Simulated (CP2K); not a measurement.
**PBE-D4/x2c-TZVPall (DKH3, ngrids 4) run of InNH3Cl (SMILES [NH2][InH][Cl])**

What is the energy change on altering one bond length of InNH3Cl at PBE-D4/x2c-TZVPall (DKH3, ngrids 4)? 

The results are computed with CP2K 2026.2.

1 further run of the same task is left out (it didn't finish). Runs told in other sessions of the task aren't counted.

### Step 1. The molecule

InNH3Cl: 6 atoms, total charge 0, spin state singlet. SMILES: `[NH2][InH][Cl]`. The coordinates come from a PBE0-D4/def2-TZVP relaxation.

Bond lengths: N1–In2 1.995 Å, In2–Cl3 2.339 Å, N1–H4 1.007 Å, N1–H5 1.008 Å, In2–H6 1.693 Å. Angles: N1–In2–Cl3 109.2°, N1–In2–H6 131.5°, Cl3–In2–H6 119.1°, In2–N1–H4 121.6°, In2–N1–H5 118.5°, H4–N1–H5 111.0°.

### Step 2. A single-point energy at PBE-D4/x2c-TZVPall (DKH3, ngrids 4)

molecule.xyz

```xyz
6

N     -1.020800     0.188100    -0.504100
In     0.792100     0.148600     0.327900
Cl     0.990800    -1.771000     1.649200
H     -1.219400     0.761400    -1.308200
H     -1.558200    -0.664500    -0.526800
H      2.057500     1.273400     0.315800
```

calc.inp

```
&GLOBAL
  PROJECT calc
  RUN_TYPE ENERGY
  PRINT_LEVEL MEDIUM
&END GLOBAL

&FORCE_EVAL
  METHOD Quickstep
  &DFT
    BASIS_SET_FILE_NAME ./x2c_tzvpall.basis
    POTENTIAL_FILE_NAME POTENTIAL
    CHARGE 0
    MULTIPLICITY 1
    &QS
      METHOD GAPW
      EPS_DEFAULT 1.0E-10
    &END QS
    &MGRID
      CUTOFF 250
      REL_CUTOFF 60
      NGRIDS 4
    &END MGRID
    &POISSON
      PERIODIC NONE
      POISSON_SOLVER WAVELET
    &END POISSON
    &SCF
      SCF_GUESS ATOMIC
      EPS_SCF 1.0E-06
      MAX_SCF 40
      &OT ON
        MINIMIZER DIIS
        PRECONDITIONER FULL_ALL
      &END OT
      &OUTER_SCF
        EPS_SCF 1.0E-06
        MAX_SCF 6
      &END OUTER_SCF
    &END SCF
    &XC
      &XC_FUNCTIONAL PBE
      &END XC_FUNCTIONAL
      &VDW_POTENTIAL
        POTENTIAL_TYPE PAIR_POTENTIAL
        &PAIR_POTENTIAL
          TYPE DFTD4
          REFERENCE_FUNCTIONAL PBE
        &END PAIR_POTENTIAL
      &END VDW_POTENTIAL
    &END XC
    &RELATIVISTIC
      METHOD DKH
      DKH_ORDER 3
      TRANSFORMATION ATOM
      POTENTIAL FULL
    &END RELATIVISTIC
    &PRINT
      &MOMENTS
        PERIODIC F
        REFERENCE COM
        MAX_MOMENT 1
      &END MOMENTS
      &MO_CUBES
        NLUMO 3
        NHOMO -1
        WRITE_CUBE F
      &END MO_CUBES
      &HIRSHFELD OFF
      &END HIRSHFELD
    &END PRINT
  &END DFT
  &SUBSYS
    &CELL
      ABC [angstrom] 10.6 10.6 10.6
      PERIODIC NONE
    &END CELL
    &TOPOLOGY
      COORD_FILE_NAME molecule.xyz
      COORD_FILE_FORMAT XYZ
      &CENTER_COORDINATES
      &END CENTER_COORDINATES
    &END TOPOLOGY
    &KIND N
      BASIS_SET x2c-TZVPall
      POTENTIAL ALL
    &END KIND
    &KIND In
      BASIS_SET x2c-TZVPall
      POTENTIAL ALL
      &POTENTIAL
        10 19 20
        0.50000000 0
      &END POTENTIAL
    &END KIND
    &KIND Cl
      BASIS_SET x2c-TZVPall
      POTENTIAL ALL
    &END KIND
    &KIND H
      BASIS_SET x2c-TZVPall
      POTENTIAL ALL
    &END KIND
  &END SUBSYS
&END FORCE_EVAL
```

Command:

```
$ OMP_NUM_THREADS=1 cp2k.psmp -i calc.inp > calc.out 2>&1
```

The program printed:

```text
CP2K| version string:                                       CP2K version 2026.2
 CP2K| Input file name                                                  calc.inp

 GLOBAL| Basis set file name                                 ./x2c_tzvpall.basis
 GLOBAL| Potential file name                                           POTENTIAL
 GLOBAL| Coordinate file name                                       molecule.xyz
 GLOBAL| Method name                                                        CP2K
 GLOBAL| Project name                                                       calc
 GLOBAL| Run type                                                         ENERGY
 GLOBAL| FFT library                                                       FFTW3
 GLOBAL| Diagonalization library                                       ScaLAPACK
 GLOBAL| Global print level                                               MEDIUM
 GLOBAL| Total number of message passing processes                             1
 GLOBAL| Number of threads for this process                                    1
 GLOBAL| CPU model name                                                  UNKNOWN

 CELL| Volume [angstrom^3]:                                          1191.016000
 CELL| Vector a [angstrom]:      10.600     0.000     0.000   |a| =    10.600000
 CELL| Vector b [angstrom]:       0.000    10.600     0.000   |b| =    10.600000
 CELL| Vector c [angstrom]:       0.000     0.000    10.600   |c| =    10.600000
 CELL| Angle (b,c), alpha [degree]:                                    90.000000
 CELL| Angle (a,c), beta  [degree]:                                    90.000000
 CELL| Angle (a,b), gamma [degree]:                                    90.000000
 CELL| Numerically orthorhombic:                                             YES
 CELL| Periodicity                                                          NONE

 GENERATE|  Preliminary Number of Bonds generated:                             0
 GENERATE|  Achieved consistency in connectivity generation.

 DFT| Spin restricted Kohn-Sham (RKS) calculation                            RKS
 DFT| Multiplicity                                                             1
 DFT| Number of spin states                                                    1
 DFT| Charge                                                                   0
 DFT| Self-interaction correction (SIC)                                       NO
 DFT| Cutoffs: density                                              1.000000E-10
 DFT|          gradient                                             1.000000E-10
 DFT|          tau                                                  1.000000E-10
 DFT|          cutoff_smoothing_range                               0.000000E+00
 DFT| XC density smoothing                                                  NONE
 DFT| XC derivatives                                                          PW

 FUNCTIONAL| PBE:

 vdW POTENTIAL|                                                   Pair Potential
 vdW POTENTIAL|          DFT-D4(Version 4.0)
 vdW POTENTIAL|          see
 vdW POTENTIAL|          E. Caldeweyher et al, PCCP 22: 8499 (2020)
 vdW POTENTIAL|          E. Caldeweyher et al, JCP 150: 154122 (2019)
 vdW POTENTIAL|          E. Caldeweyher et al, JCP 147: 034112 (2017)

 QS| Method:                                                                GAPW
 QS| Density plane wave grid type                        NON-SPHERICAL FULLSPACE
 QS| Number of grid levels:                                                    4
 QS| Density cutoff [a.u.]:                                                125.0
 QS| Multi grid cutoff [a.u.]: 1) grid level                               125.0
 QS|                           2) grid level                                41.7
 QS|                           3) grid level                                13.9
 QS|                           4) grid level                                 4.6
 QS| Grid level progression factor:                                          3.0
 QS| Relative density cutoff [a.u.]:                                        30.0
 QS| Interaction thresholds: eps_pgf_orb:                                1.0E-05
 QS|                         eps_filter_matrix:                          0.0E+00
 QS|                         eps_core_charge:                            1.0E-12
 QS|                         eps_rho_gspace:                             1.0E-10
 QS|                         eps_rho_rspace:                             1.0E-10
 QS|                         eps_gvg_rspace:                             1.0E-05
 QS|                         eps_ppl:                                    1.0E-02
 QS|                         eps_ppnl:                                   1.0E-07
 QS| GAPW|      One center basis from orbital basis primitives
 QS| GAPW|                   eps_fit:                                    1.0E-04
 QS| GAPW|                   eps_iso:                                    1.0E-12
 QS| GAPW|                   eps_svd:                                    1.0E-08
 QS| GAPW|                   eps_cpc:                                    1.0E-10
 QS| GAPW|   atom-r-grid: quadrature:                                     GC_LOG
 QS| GAPW|      atom-s-grid:  max l :                                          6
 QS| GAPW|      max_l_rho0 :                                                   2

 ATOMIC KIND INFORMATION

  1. Atomic kind: N                                     Number of atoms:       1

     Orbital Basis Set                                               x2c-TZVPall

[... 235 lines left out ...]
                  Iteration          Convergence                     Energy [au]
[... 8 lines left out ...]
 Energy components [Hartree]           Total Energy ::          -54.017720778560
                                        Band Energy ::          -30.147204996717
                                     Kinetic Energy ::           53.752560389221
                                   Potential Energy ::         -107.770281167781
[... 1 line left out ...]
                                        Core Energy ::          -73.695292707704
                                          XC Energy ::           -6.143195576787
                                     Coulomb Energy ::           25.820767505930
[... 22 lines left out ...]
                  Iteration          Convergence                     Energy [au]
[... 7 lines left out ...]
 Energy components [Hartree]           Total Energy ::        -5630.922017243691
                                        Band Energy ::        -3340.369986111563
                                     Kinetic Energy ::         6324.721329235833
                                   Potential Energy ::       -11955.643346479523
[... 1 line left out ...]
                                        Core Energy ::        -7818.644923963346
                                          XC Energy ::         -152.528135853431
                                     Coulomb Energy ::         2340.251042573085
[... 22 lines left out ...]
                  Iteration          Convergence                     Energy [au]
[... 8 lines left out ...]
 Energy components [Hartree]           Total Energy ::         -458.371290091155
                                        Band Energy ::         -263.720434502961
                                     Kinetic Energy ::          468.306256721196
                                   Potential Energy ::         -926.677546812351
[... 1 line left out ...]
                                        Core Energy ::         -634.881155280926
                                          XC Energy ::          -26.755494452134
                                     Coulomb Energy ::          203.265359641905
[... 22 lines left out ...]
                  Iteration          Convergence                     Energy [au]
[... 6 lines left out ...]
 Energy components [Hartree]           Total Energy ::           -0.444971989573
                                        Band Energy ::           -0.230448725171
                                     Kinetic Energy ::            0.428990089350
                                   Potential Energy ::           -0.873962078923
[... 1 line left out ...]
                                        Core Energy ::           -0.496265746842
                                          XC Energy ::           -0.234272986041
                                     Coulomb Energy ::            0.285566743311
[... 30 lines left out ...]
  Step     Update method      Time    Convergence         Total energy    Change
[... 18 lines left out ...]
  Core Hamiltonian energy:                                  -5759.14821058948019
  Hartree energy:                                             393.15118044898765
  Exchange-correlation energy:                                -33.17559321376970
  Dispersion energy:                                           -0.00394168330259
[... 1 line left out ...]
  GAPW| Exc from hard and soft atomic rho1:                  -165.22990358266722
  GAPW| local Eh = 1 center integrals:                        407.14947193384904

  Total energy:                                             -6762.74961130201154

  outer SCF iter =    1 RMS gradient =   0.10E-02 energy =      -6762.7496113020

  ----------------------------------- OT ---------------------------------------
  Minimizer      : DIIS                : direct inversion
                                         in the iterative subspace
                                         using   7 DIIS vectors
                                         safer DIIS on
  Preconditioner : FULL_ALL            : diagonalization, state selective
  Precond_solver : DEFAULT
  stepsize       :    0.15000000                  energy_gap     :    0.08000000
  eps_taylor     :   0.10000E-15                  max_taylor     :             4
  ----------------------------------- OT ---------------------------------------

  Step     Update method      Time    Convergence         Total energy    Change
  ------------------------------------------------------------------------------
     1 OT DIIS     0.15E+00    2.1     0.02524303     -6762.7701273219 -2.05E-02
     2 OT DIIS     0.15E+00    1.0     0.02352632     -6762.9371091272 -1.67E-01
     3 OT DIIS     0.15E+00    1.0     0.01104004     -6763.0130837872 -7.60E-02
[... 8 lines of this table left out ...]
    12 OT DIIS     0.15E+00    1.0     0.00000065     -6763.0353458220 -6.50E-09

  *** SCF run converged in    12 steps ***

  Electronic density on regular grids:        -43.2732222361       32.7267777639
  Core density on regular grids:               76.0000000000       -0.0000000000
  Hard and soft densities (Lebedev):          -87.5853540006      -54.8585541431
  Total Rho_soft + Rho1_hard - Rho1_soft      -76.0000220936
  Total charge density (r-space):              -0.0000220936
  Total Rho_soft + Rho0_soft (g-space):        -0.0000003301

  Overlap energy of the core charge distribution:               0.00000049903689
  Self energy of the core charge distribution:              -1605.49261511466511
  Core Hamiltonian energy:                                  -5759.34956824839992
  Hartree energy:                                             393.03987375237006
  Exchange-correlation energy:                                -33.19409275027039
  Dispersion energy:                                           -0.00394168330259

  GAPW| Exc from hard and soft atomic rho1:                  -165.25927040696004
  GAPW| local Eh = 1 center integrals:                        407.22426813023264

  Total energy:                                             -6763.03534582195880

  outer SCF iter =    2 RMS gradient =   0.65E-06 energy =      -6763.0353458220
  outer SCF loop converged in   2 iterations or   52 steps

 !-----------------------------------------------------------------------------!
                     Mulliken Population Analysis

 #  Atom  Element  Kind  Atomic population                           Net charge
       1     N        1          7.619882                             -0.619882
       2     In       2         48.485861                              0.514139
       3     Cl       3         17.316033                             -0.316033
       4     H        4          0.769643                              0.230357
       5     H        4          0.758362                              0.241638
       6     H        4          1.050219                             -0.050219
 # Total charge                             76.000000                 -0.000000

 !-----------------------------------------------------------------------------!

 ELECTRIC/MAGNETIC MOMENTS
  Reference Point [Bohr]             10.79812848     10.01459010     10.68198392
  Charges
    Electronic=    -76.00000000    Core=    76.00000000    Total=    -0.00000000
  Dipoles are based on the traditional operator.
  Dipole moment [Debye]
    X= -0.4306005E+00 Y=  0.2022146E+01 Z= -0.2370816E+01  Total=      3.1456732

  Eigenvalues of the occupied subspace spin            1
 ---------------------------------------------
   -1139.04755213   -176.38434494   -143.64670182   -143.64543832
    -143.64495128   -101.22379131    -32.88977437    -24.98600769
     -24.98117796    -24.97895484    -15.68574565    -15.68483480
[... 6 lines of this table left out ...]
      -0.25395270     -0.22615074
 Fermi Energy [eV] :   -6.153874

  Using OT eigensolver for additional unoccupied orbitals spin            1
  Lowest Eigenvalues of the unoccupied subspace spin            1
 -----------------------------------------------------
 WARNING : did not converge in ot_eigensolver
 number of iterations          299  exceeded maximum
 current gradient / target gradient   9.2966439234047846E-005  /    1.0000000000000001E-005
      -0.08114638     -0.06545327     -0.00877070

 HOMO - LUMO gap [eV] :    3.945769

 ENERGY| Total FORCE_EVAL ( QS ) energy [hartree]          -6763.035345821958799

 MEMORY| Estimated peak process memory [MiB]                                 606

 -------------------------------------------------------------------------------
 ----                             MULTIGRID INFO                            ----
 -------------------------------------------------------------------------------
 count for grid        1:        1135304          cutoff [a.u.]          125.00
 count for grid        2:          37315          cutoff [a.u.]           41.67
 count for grid        3:          13676          cutoff [a.u.]           13.89
 count for grid        4:           1118          cutoff [a.u.]            4.63
 total gridlevel count  :        1187413

 -------------------------------------------------------------------------------
 -                                                                             -
 -                                T I M I N G                                  -
 -                                                                             -
 -------------------------------------------------------------------------------
 SUBROUTINE                       CALLS  ASD         SELF TIME        TOTAL TIME
                                MAXIMUM       AVERAGE  MAXIMUM  AVERAGE  MAXIMUM
 CP2K                                 1  1.0    0.020    0.020   55.490   55.490
 qs_energies                          1  2.0    0.000    0.000   55.126   55.126
 scf_env_do_scf                       1  3.0    0.000    0.000   53.952   53.952
 scf_env_do_scf_inner_loop           52  4.0    0.004    0.004   51.766   51.766
 qs_ks_update_qs_env                 54  5.0    0.000    0.000   48.226   48.226
 rebuild_ks_matrix                   52  6.0    0.000    0.000   48.223   48.223
 qs_ks_build_kohn_sham_matrix        52  7.0    0.007    0.007   48.222   48.222
 qs_vxc_create                       52  8.0    0.001    0.001   23.969   23.969
 xc_vxc_pw_create                    52  9.0    0.297    0.297   23.968   23.968
 fft_wrap_pw1pw2                   1045 10.1    0.016    0.016   20.697   20.697
 fft_wrap_pw1pw2_130                730 11.4    0.176    0.176   20.222   20.222
 xc_rho_set_and_dset_create          52 10.0    0.202    0.202   16.507   16.507
 fft3d_s                           1046 12.1   12.573   12.573   12.583   12.583
 xc_functional_eval                 676 10.1    0.002    0.002   12.553   12.553
 pbe_lda_eval                       676 11.1   12.551   12.551   12.551   12.551
 -------------------------------------------------------------------------------

 -------------------------------------------------------------------------------
```

Run time: 56 s. Hardware: 1 thread of Arm Neoverse V2, shared host; peak memory 0.63 GiB.

(Part 1 of 2 ends here.)
